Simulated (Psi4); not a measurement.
# B2PLYP/pcseg-3 (density fitting with def2-universal-jkfit, density fitting for correlation, sweep point 4) run of CSeO (carbonyl selenide), part 2 of 2

Psi4 1.11. Earlier steps stand in the parts before.

**3. The doublet cation, same level**

Contents of job.dat:

```
memory 1600 MB

molecule molecule1 {
  1 2
  O     -1.54949983     1.88012632    -0.65482790
  C     -0.21565555     0.26168927    -0.09114149
  Se     1.76517428    -2.14179669     0.74596939
  units au
  symmetry c1
}

set basis pcseg-3
set reference uks
set puream true
set scf_type df
set dft_radial_points 99
set dft_spherical_points 590
set num_frozen_docc 11
set maxiter 100
set df_basis_scf def2-universal-jkfit

energy("b2plyp")
```

On the command line:

```console
$ psi4 -n 1 job.dat job.out
```

job.out:

```text
Psi4 1.11 release

   => Loading Basis Set <=

    Name: PCSEG-3
    Role: ORBITAL
    Keyword: BASIS

         ---------------------------------------------------------
                                   SCF
                              UKS Reference
                        1 Threads,   1525 MiB Core
         ---------------------------------------------------------

  ==> Geometry <==

    Molecular point group: c1
    Full point group: C_inf_v

    Geometry (in Bohr), charge = 1, multiplicity = 2:

       Center              X                  Y                   Z               Mass
    ------------   -----------------  -----------------  -----------------  -----------------
         O            0.000009750669     0.000001595728     4.238212399438    15.994914619570
         C            0.000009750669     0.000001595728     2.066526092228    12.000000000000
         SE          -0.000003415678    -0.000000558987    -1.158560914438    79.916521800000

  Running in c1 symmetry.

  Rotational constants: A = ************  B =      0.13503  C =      0.13503 [cm^-1]
  Rotational constants: A = ************  B =   4048.11015  C =   4048.11015 [MHz]
  Nuclear repulsion =  135.757233535080303

  Charge       = 1
  Multiplicity = 2
  Electrons    = 47
  Nalpha       = 24
  Nbeta        = 23

  ==> Algorithm <==

  SCF Algorithm Type is DF.
  DIIS enabled.
  MOM disabled.
  Fractional occupation disabled.
  Guess Type is SAD.
  Energy threshold   = 1.00e-06
  Density threshold  = 1.00e-06
  Integral threshold = 1.00e-12

  ==> Primary Basis <==

  Basis Set: PCSEG-3
    Blend: PCSEG-3
    Number of shells: 52
    Number of basis functions: 188
    Number of Cartesian functions: 236
    Spherical Harmonics?: true
    Max angular momentum: 4

  ==> DFT Potential <==

   => LibXC <=

    Version 7.1.2

   => Composite Functional: B2PLYP <=

    B2PLYP Double Hybrid Exchange-Correlation Functional

    Deriv               =              1
    GGA                 =           TRUE
    Meta                =          FALSE

    Exchange Hybrid     =           TRUE
    MP2 Hybrid          =           TRUE

   => Exchange Functionals <=

    0.4700     XC_GGA_X_B88

   => Exact (HF) Exchange <=

    0.5300               HF

   => Correlation Functionals <=

    0.7300     XC_GGA_C_LYP

   => MP2 Correlation <=

    0.2700       MP2

   => LibXC Density Thresholds  <==

    XC_GGA_C_LYP:  1.00E-14
    XC_GGA_X_B88:  1.00E-15

   => Molecular Quadrature <=

    Radial Scheme          =       TREUTLER
    Pruning Scheme         =           NONE
    Nuclear Scheme         =       TREUTLER

    Blocking Scheme        =         OCTREE
    BS radius alpha        =              1
    Pruning alpha          =              1
    Radial Points          =             99
    Spherical Points       =            590
    Total Points           =         169070
    Total Blocks           =           1352
    Max Points             =            256
    Max Functions          =            183
    Weights Tolerance      =       1.00E-15

   => Loading Basis Set <=

    Name: DEF2-UNIVERSAL-JKFIT
    Role: JKFIT
    Keyword: DF_BASIS_SCF

  ==> Integral Setup <==

  DFHelper Memory: AOs need 0.118 GiB; user supplied 0.396 GiB.
  SCF_SUBTYPE=INCORE selected. In-core MEM_DF algorithm will be used.
  Using in-core AOs.

  ==> MemDFJK: Density-Fitted J/K Matrices <==

    J tasked:                   Yes
    K tasked:                   Yes
    wK tasked:                   No
    Memory [MiB]:               405
    Algorithm:                 Core
    Schwarz Cutoff:           1E-12
    Mask sparsity (%):       2.0824
    Fitting Condition:        1E-10

   => Auxiliary Basis Set <=

  Basis Set: DEF2-UNIVERSAL-JKFIT
    Blend: DEF2-UNIVERSAL-JKFIT
    Number of shells: 110
    Number of basis functions: 418
    Number of Cartesian functions: 553
    Spherical Harmonics?: true
    Max angular momentum: 5

  Cached 100.0% of DFT collocation blocks in 0.722 [GiB].

  Minimum eigenvalue in the overlap matrix is 5.7854127324E-05.
  Reciprocal condition number of the overlap matrix is 9.6566807675E-06.
    Using symmetric orthogonalization.

  ==> Pre-Iterations <==

  SCF Guess: Superposition of Atomic Densities via on-the-fly atomic UHF (no occupation information).

   -------------------------
    Irrep   Nso     Nmo
   -------------------------
     A        188     188
   -------------------------
    Total     188     188
   -------------------------

  ==> Iterations <==

                           Total Energy        Delta E     RMS |[F,P]|

   @DF-UKS iter SAD: -2511.31384116845175   -2.51131e+03   0.00000e+00
   @DF-UKS iter   1: -2513.38550564560046   -2.07166e+00   1.08850e-02 DIIS/ADIIS
   @DF-UKS iter   2: -2513.45182814386590   -6.63225e-02   9.84053e-03 DIIS/ADIIS
   @DF-UKS iter   3: -2513.93160653187624   -4.79778e-01   1.35043e-03 DIIS/ADIIS
   @DF-UKS iter   4: -2513.95278298187441   -2.11764e-02   4.93356e-04 DIIS/ADIIS
   @DF-UKS iter   5: -2513.95554674832283   -2.76377e-03   1.51376e-04 DIIS/ADIIS
   @DF-UKS iter   6: -2513.95600503081232   -4.58282e-04   3.36241e-05 DIIS
   @DF-UKS iter   7: -2513.95608450048030   -7.94697e-05   1.57256e-05 DIIS
   @DF-UKS iter   8: -2513.95611156067753   -2.70602e-05   1.04507e-05 DIIS
   @DF-UKS iter   9: -2513.95613048015912   -1.89195e-05   4.24996e-06 DIIS
   @DF-UKS iter  10: -2513.95613382767260   -3.34751e-06   1.05474e-06 DIIS
   @DF-UKS iter  11: -2513.95613396502540   -1.37353e-07   4.59315e-07 DIIS
  Energy and wave function converged.

  ==> Post-Iterations <==

   Electrons on quadrature grid:
      Nalpha   =   24.0000000230 ; deviation = 2.302e-08
      Nbeta    =   23.0000000233 ; deviation = 2.332e-08
      Ntotal   =   47.0000000463 ; deviation = 4.634e-08

   @Spin Contamination Metric:   2.081081808E-02
   @S^2 Expected:                7.500000000E-01
   @S^2 Observed:                7.708108181E-01
   @S   Expected:                5.000000000E-01
   @S   Observed:                5.000000000E-01

    Orbital Energies [Eh]
    ---------------------

    Alpha Occupied:

       1A   -457.042895     2A    -59.417531     3A    -53.280710
       4A    -53.277456     5A    -53.274880     6A    -20.119930
       7A    -11.069159     8A     -8.608261     9A     -6.469613
      10A     -6.462809    11A     -6.452833    12A     -2.671673
      13A     -2.670161    14A     -2.660487    15A     -2.657889
      16A     -2.656165    17A     -1.580181    18A     -1.201166
      19A     -0.922369    20A     -0.835852    21A     -0.822514
      22A     -0.820991    23A     -0.657671    24A     -0.616999

    Alpha Virtual:

      25A     -0.259752    26A     -0.246992    27A     -0.192971
      28A     -0.123547    29A     -0.076930    30A     -0.073811
      31A     -0.068600    32A     -0.012087    33A     -0.004965
      34A     -0.004879    35A     -0.004131    36A     -0.000424
      37A      0.089495    38A      0.100146    39A      0.107417
      40A      0.168642    41A      0.180504    42A      0.225677
      43A      0.235905    44A      0.244292    45A      0.245836
      46A      0.300985    47A      0.306725    48A      0.310180
      49A      0.406085    50A      0.527362    51A      0.544394
      52A      0.556078    53A      0.593210    54A      0.615861
      55A      0.634656    56A      0.634890    57A      0.703943
      58A      0.704023    59A      0.720462    60A      0.781949
      61A      0.789185    62A      0.833429    63A      0.849452
      64A      0.867124    65A      0.875800    66A      0.876454
      67A      0.941104    68A      1.019794    69A      1.020204
      70A      1.043879    71A      1.178613    72A      1.193003
      73A      1.268218    74A      1.282822    75A      1.285753
      76A      1.286451    77A      1.294023    78A      1.394508
      79A      1.498012    80A      1.655058    81A      1.667500
      82A      1.738503    83A      1.739580    84A      1.746626
      85A      1.887627    86A      1.887641    87A      1.977946
      88A      1.978243    89A      2.095378    90A      2.215446
      91A      2.215490    92A      2.293452    93A      2.293793
      94A      2.315193    95A      2.315212    96A      2.344137
      97A      2.362851    98A      2.563993    99A      2.726515
     100A      2.763008   101A      2.763157   102A      2.770948
     103A      2.793381   104A      2.838362   105A      2.910093
     106A      2.910448   107A      2.915612   108A      2.939411
     109A      3.065554   110A      3.065681   111A      3.072749
     112A      3.088615   113A      3.091135   114A      3.185654
     115A      3.381121   116A      3.397063   117A      3.667451
     118A      3.786183   119A      3.786211   120A      3.934443
     121A      3.934570   122A      3.964815   123A      3.983115
     124A      3.997249   125A      4.042366   126A      4.042881
     127A      4.084378   128A      4.094305   129A      4.314933
     130A      4.314972   131A      4.328311   132A      4.428593
     133A      4.449346   134A      4.643120   135A      5.265841
     136A      5.275734   137A      5.504764   138A      5.761592
     139A      6.306194   140A      6.306194   141A      6.404410
     142A      6.404410   143A      6.517731   144A      6.517744
     145A      6.559131   146A      6.559132   147A      6.703122
     148A      6.703206   149A      6.757445   150A      6.766316
     151A      6.951482   152A      7.052977   153A      7.053001
     154A      7.462436   155A      7.471453   156A      7.580278
     157A      7.580278   158A      7.846875   159A      8.013117
     160A      8.020224   161A      8.031191   162A      8.031247
     163A      8.617295   164A      9.302648   165A      9.304930
     166A      9.316557   167A      9.338779   168A      9.338781
     169A      9.472799   170A      9.481197   171A      9.817148
     172A      9.817219   173A     10.473209   174A     10.484649
     175A     10.528632   176A     13.671108   177A     16.072189
     178A     16.072191   179A     16.835303   180A     16.836332
     181A     16.938357   182A     21.955142   183A     21.955263
     184A     22.324545   185A     22.337089   186A     22.521832
     187A     24.336972   188A     43.888363

    Beta Occupied:

       1A   -457.040175     2A    -59.416119     3A    -53.276579
       4A    -53.274057     5A    -53.273905     6A    -20.111604
       7A    -11.072731     8A     -8.603510     9A     -6.461392
      10A     -6.454390    11A     -6.451096    12A     -2.666459
      13A     -2.664196    14A     -2.657297    15A     -2.654638
      16A     -2.653228    17A     -1.564497    18A     -1.162959
      19A     -0.909132    20A     -0.818828    21A     -0.802501
      22A     -0.792444    23A     -0.602313

    Beta Virtual:

      24A     -0.420466    25A     -0.247610    26A     -0.221748
      27A     -0.182419    28A     -0.118335    29A     -0.075478
      30A     -0.069672    31A     -0.068491    32A     -0.004196
      33A     -0.001747    34A      0.000791    35A      0.019517
      36A      0.020624    37A      0.090309    38A      0.108448
      39A      0.110963    40A      0.181368    41A      0.182599
      42A      0.227627    43A      0.242643    44A      0.245663
      45A      0.246572    46A      0.301186    47A      0.305418
      48A      0.315086    49A      0.408693    50A      0.545563
      51A      0.546375    52A      0.559154    53A      0.620353
      54A      0.622734    55A      0.643265    56A      0.643426
      57A      0.723050    58A      0.734572    59A      0.735511
      60A      0.790784    61A      0.793788    62A      0.837108
      63A      0.870120    64A      0.870634    65A      0.908241
      66A      0.908430    67A      0.951865    68A      1.037721
      69A      1.038139    70A      1.045940    71A      1.190711
      72A      1.193963    73A      1.280944    74A      1.281326
      75A      1.281356    76A      1.283557    77A      1.297239
      78A      1.402513    79A      1.500926    80A      1.659587
      81A      1.666435    82A      1.740938    83A      1.745676
      84A      1.746062    85A      1.888122    86A      1.888123
      87A      1.986642    88A      1.986859    89A      2.103628
      90A      2.244972    91A      2.245108    92A      2.312463
      93A      2.312547    94A      2.329532    95A      2.329755
      96A      2.361536    97A      2.364435    98A      2.567827
      99A      2.733691   100A      2.775453   101A      2.775803
     102A      2.795076   103A      2.797294   104A      2.843530
     105A      2.924902   106A      2.925221   107A      2.939572
     108A      2.943237   109A      3.073897   110A      3.073901
     111A      3.088718   112A      3.091957   113A      3.093030
     114A      3.190031   115A      3.397499   116A      3.399628
     117A      3.671738   118A      3.791352   119A      3.791438
     120A      3.948561   121A      3.948577   122A      3.970799
     123A      3.991784   124A      3.997948   125A      4.051372
     126A      4.051650   127A      4.090120   128A      4.094038
     129A      4.306340   130A      4.306439   131A      4.329225
     132A      4.441156   133A      4.451130   134A      4.647387
     135A      5.269950   136A      5.275105   137A      5.510445
     138A      5.762402   139A      6.303900   140A      6.303903
     141A      6.397097   142A      6.397098   143A      6.519725
     144A      6.519821   145A      6.550747   146A      6.550747
     147A      6.718764   148A      6.719052   149A      6.764584
     150A      6.766816   151A      6.955463   152A      7.050977
     153A      7.051019   154A      7.467889   155A      7.470928
     156A      7.590523   157A      7.590524   158A      7.843975
     159A      8.015220   160A      8.019073   161A      8.036493
     162A      8.036495   163A      8.616925   164A      9.309542
     165A      9.309594   166A      9.318018   167A      9.354996
     168A      9.355018   169A      9.476769   170A      9.481195
     171A      9.825459   172A      9.825614   173A     10.484021
     174A     10.486321   175A     10.535156   176A     13.679279
     177A     16.067737   178A     16.067741   179A     16.832177
     180A     16.835007   181A     16.935715   182A     21.971328
     183A     21.971503   184A     22.338875   185A     22.339812
     186A     22.528189   187A     24.335225   188A     43.894356

    Final Occupation by Irrep:
              A
    DOCC [    23 ]
    SOCC [     1 ]
    NA   [    24 ]
    NB   [    23 ]

  @DF-UKS Final Energy: -2513.95613396502540

   => Energetics <=

    Nuclear Repulsion Energy =            135.7572335350803030
    One-Electron Energy =               -3753.8962274647792583
    Two-Electron Energy =                1152.1667128925896577
    DFT Exchange-Correlation Energy =     -47.9838529279159047
    Empirical Dispersion Energy =           0.0000000000000000
    VV10 Nonlocal Energy =                  0.0000000000000000
    Total Energy =                      -2513.9561339650254013

  UHF NO Occupations:
  HONO-2 :   22  A 1.9982969
  HONO-1 :   23  A 1.9921634
  HONO-0 :   24  A 1.0000000
  LUNO+0 :   25  A 0.0078366
  LUNO+1 :   26  A 0.0017031
  LUNO+2 :   27  A 0.0005433
  LUNO+3 :   28  A 0.0001829

Computation Completed

Properties will be evaluated at   0.000000,   0.000000,   0.000000 [a0]

Properties computed using the SCF density matrix

 Multipole Moments:

 ------------------------------------------------------------------------------------
     Multipole            Electronic (a.u.)      Nuclear  (a.u.)        Total (a.u.)
 ------------------------------------------------------------------------------------

 L = 1.  Multiply by 2.5417464519 to convert [e a0] to [Debye]
 Dipole X            :         -0.0000192            0.0000204            0.0000011
 Dipole Y            :         -0.0000030            0.0000033            0.0000003
 Dipole Z            :         -6.9510316            6.9137847           -0.0372470
 Magnitude           :                                                    0.0372470

 ------------------------------------------------------------------------------------

	total time  =         23 seconds =       0.38 minutes

   => Loading Basis Set <=

    Name: (PCSEG-3 AUX)
    Role: RIFIT
    Keyword: DF_BASIS_MP2

	 --------------------------------------------------------
	                          DF-MP2
	      2nd-Order Density-Fitted Moller-Plesset Theory
	              UMP2 Wavefunction,   1 Threads

	 --------------------------------------------------------

	 --------------------------------------------------------
	                 NBF =   188, NAUX =   580
	 --------------------------------------------------------
	   CLASS    FOCC     OCC    AOCC    AVIR     VIR    FVIR
	   ALPHA      11      24      13     164     164       0
	    BETA      11      23      12     165     165       0
	 --------------------------------------------------------

	-----------------------------------------------------------
	 ==================> DF-MP2 Energies <====================
	-----------------------------------------------------------
	 Reference Energy          =   -2513.9561339650254013 [Eh]
	 Singles Energy            =      -0.0000000000000000 [Eh]
	 Same-Spin Energy          =      -0.2466837411365546 [Eh]
	 Opposite-Spin Energy      =      -0.6001414735100142 [Eh]
	 Correlation Energy        =      -0.8468252146465689 [Eh]
	 Total Energy              =   -2514.8029591796721434 [Eh]
	-----------------------------------------------------------
	 ================> DF-SCS-MP2 Energies <==================
	-----------------------------------------------------------
	 SCS Same-Spin Scale       =       0.3333333333333333 [-]
	 SCS Opposite-Spin Scale   =       1.2000000000000000 [-]
	 SCS Same-Spin Energy      =      -0.0822279137121849 [Eh]
	 SCS Opposite-Spin Energy  =      -0.7201697682120171 [Eh]
	 SCS Correlation Energy    =      -0.8023976819242019 [Eh]
	 SCS Total Energy          =   -2514.7585316469494501 [Eh]
	-----------------------------------------------------------

    B2PLYP Energy Summary
    ---------------------
    DFT Reference Energy                  = -2513.9561339650254013
    Scaled MP2 Correlation                =    -0.2286428079545736
    @Final double-hybrid DFT total energy = -2514.1847767729800580

	total time  =          2 seconds =       0.03 minutes

    Psi4 run time: 0:00:24.86
```

Run time: 26 s. Hardware: 1 thread of Intel Xeon at 2.70GHz, shared host; peak memory 1.1 GiB.

**4. Summary of results**

The summary covers parts 1 to 2.

Level: B2PLYP/pcseg-3 (density fitting with def2-universal-jkfit, density fitting for correlation, sweep point 4), 11 core orbitals frozen.

```
                                                                quantity           value
                                              singlet CSeO: total energy  -2514.57304 Eh
                         singlet CSeO: HOMO energy (SCF part's orbitals)        -8.96 eV
                         singlet CSeO: LUMO energy (SCF part's orbitals)         0.28 eV
                       singlet CSeO: HOMO–LUMO gap (SCF part's orbitals)         9.25 eV
                                            doublet cation: total energy  -2514.18478 Eh
doublet cation: HOMO energy (SCF part's orbitals) (highest over α and β)       -16.39 eV
 doublet cation: LUMO energy (SCF part's orbitals) (lowest over α and β)       -11.44 eV
                                                    doublet cation: ⟨S²⟩           0.771
                      vertical ionisation energy (to the doublet cation)       10.565 eV
```

In words: Removing an electron at fixed nuclei costs 10.57 eV (244 kcal/mol). The negative HOMO energy of the first species, 8.96 eV, lies 1.60 eV below that difference.
